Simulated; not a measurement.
# CsZn: a trial structure relaxed, part 2 of 2

Where does CsZn go from the start given, litharge type (P4/nmm, No. 129)?

DFT PBE, scalar-relativistic, plane waves, PAW.

**4. Full relaxation (candidate A)**

The input, input.yaml:

```yaml
crystal:
  lattice:
    - [4.5433877063, 0.0, 0.0]
    - [0.0, 4.5433877063, 0.0]
    - [0.0, 0.0, 4.5433877063]
  atoms:
    - { symbol: Cs, position: [0.5, 0.5, 0.5] }
    - { symbol: Zn, position: [0.0, 0.0, 0.0] }
basis:
  ecutwfc: 420
kpoints:
  mp_grid: { grid: [12, 12, 12] }
hamiltonian:
  xc: pbe
scf:
  occupations: { method: gaussian, width: 0.1 }
output:
  forces: true
  stress: true
  eigenvalues: true
relax:
  adjacent_minimum: "off"
  f_tol: 0.01
  max_steps: 80
  cell: { stress_tol: 0.05 }
```

Launch:

```console
> dft run input.yaml --threads 1 --pin off --max-ram 2560MiB --backend cpu --events-out ev --progress --plain --runs-dir out
```

Standard output, shortened:

```text
Warning: RAYON_NUM_THREADS=1 ignored (pool sized by the plan → 1); use --threads N
[...]
Pseudopotentials: kind: paw
Pseudopotential: Cs, paw, valence charge 9, recommended cutoff 420 eV (normal), Cs.paw
Pseudopotential: Zn, paw, valence charge 12, recommended cutoff 420 eV (normal), Zn.paw
Functional definition: PBE
[...]
Crystal: 2 atoms, lattice volume = 93.786 Å³
Basis set: ecut = 420 eV, 1839 PW (Γ), exchange–correlation on 64×64×64 points (8 copies of the dense FFT grid, shifted against one another)
Bands: 15, of which v1, the nominal top of the filled ones, is band 11 counted from 1 (10 counted from 0)
Symmetry: 48 space group operations
Space group: Pm-3m (ITA 221), of the structure as read, at distance tolerance 4.5e-5 Å
k-points: 84 of 1728
[...]
SCF iter   1: F=—  HF=-8989.318585 eV  |F-HF|=—  |Δ(HF+E_count)|=         —  Δρ=8.17e-4  dr2=5.85e-4  ethr=1.77e-3  ⟨swp⟩=6.9  Hψ=7173  notcnv=0
[...]
--- Stress (GPa, compression-positive) ---
        0.005194      -0.000000      -0.000000
       -0.000000       0.005194      -0.000000
       -0.000000      -0.000000       0.005194
  P = ⅓ Tr σ = 0.0052 GPa (0.052 kbar)
--- Band table (eV; the first three rows and the last of 84) ---
  k-point 0: bands = ["-18.4187", "-5.1083", "-5.1083", "-5.1083", "-2.6392", "-2.6392", "-2.6171", "-2.6171", "-2.6171", "0.0703", "6.3801", "6.3801", "7.6154", "7.6154", "7.6154"]
[...]
--- Relaxed structure (3 steps of the walk, 3 accepted, 1 SCFs on fresh bases) ---
  F+E_penalty+E_count = -8989.31964618 eV   max|allowed force component| = 7.971e-31 eV/Å   (the final SCF, on the basis selected at the relaxed cell)
  cell:  # Å, volume = 96.0896 Å³
    - [4.580281793054328, 1.2157432773944425e-33, -8.827178911774831e-35]
    - [1.2799409422073504e-33, 4.580281793054328, 0.0]
    - [-3.4506244836937973e-34, 0.0, 4.580281793054328]
  atoms:
    - { symbol: Cs, position: [0.5, 0.5, 0.5] }
    - { symbol: Zn, position: [2.6493583489978782e-36, -1.41299111949702e-35, -5.298716698304183e-36] }
```

Wall time 32 s (1 thread of Arm Neoverse V1, shared host); peak memory 0.43 GiB.

The steps of the relaxation:

| step | E - E(step 1) (eV/cell) | largest force component (eV/Å) | pressure (GPa) | volume (Å³) |
| --- | --- | --- | --- | --- |
| 1 | 0.0000 | 0.0000 | 0.14 | 93.79 |
| 2 | -0.0003 | 0.0000 | 0.12 | 94.16 |
| 3 | -0.0009 | 0.0000 | 0.01 | 96.09 |
| 4 | -0.0010 | 0.0000 | 0.01 | 96.09 |

Step 1 is the start. Step 4 repeats the geometry before it on a plane-wave basis chosen anew for that cell, so its energy need not be comparable with the rows above.

|  | before | after | change |
| --- | --- | --- | --- |
| a (Å) | 4.543 | 4.580 | +0.8 % |
| b (Å) | 4.543 | 4.580 | +0.8 % |
| c (Å) | 4.543 | 4.580 | +0.8 % |
| volume (Å³/atom) | 46.89 | 48.04 | +2.5 % |
| shortest distance (Å) | 3.935 | 3.967 | +0.8 % |
| space group (0.01 Å) | Pm-3m | Pm-3m | same |

The run keeps the 48 symmetry operations of the start, so it could not have lowered the symmetry.

**5. Ranking**

The summary covers parts 1 to 2. Changes of volume or cell count from the first structure of part 1.

Formation energies count from the elements, computed with the same settings in runs not shown here.

Rows marked E are candidates relaxed earlier by the same steps.

```
candidate                              start  space group at the end  atoms  volume (Å³/atom)  energy above the lowest (meV/atom)  gap on the mesh (eV)  formation energy (eV/atom)
        A    litharge type (P4/nmm, No. 129)                   Pm-3m      2             48.04                                 0.0                  0.00                      +0.241
       E1     AuCd (B19) type (Pmma, No. 51)                    Pmma      4             48.12                                 1.2                  0.00                      +0.242
       E2  zinc blende type (F-43m, No. 216)                   F-43m      2             79.59                               224.8                  0.00                      +0.466
```

In words: A and E1 end within 1.2 meV/atom of each other, too close to rank at this accuracy. Other structures, not tried here, may lie lower. Candidate A ended in another space group than at the start: P4/nmm to Pm-3m. The lowest formation energy here, +0.24 eV/atom, is positive, so the elements lie lower than the structures tried; another structure of the compound can lie lower.
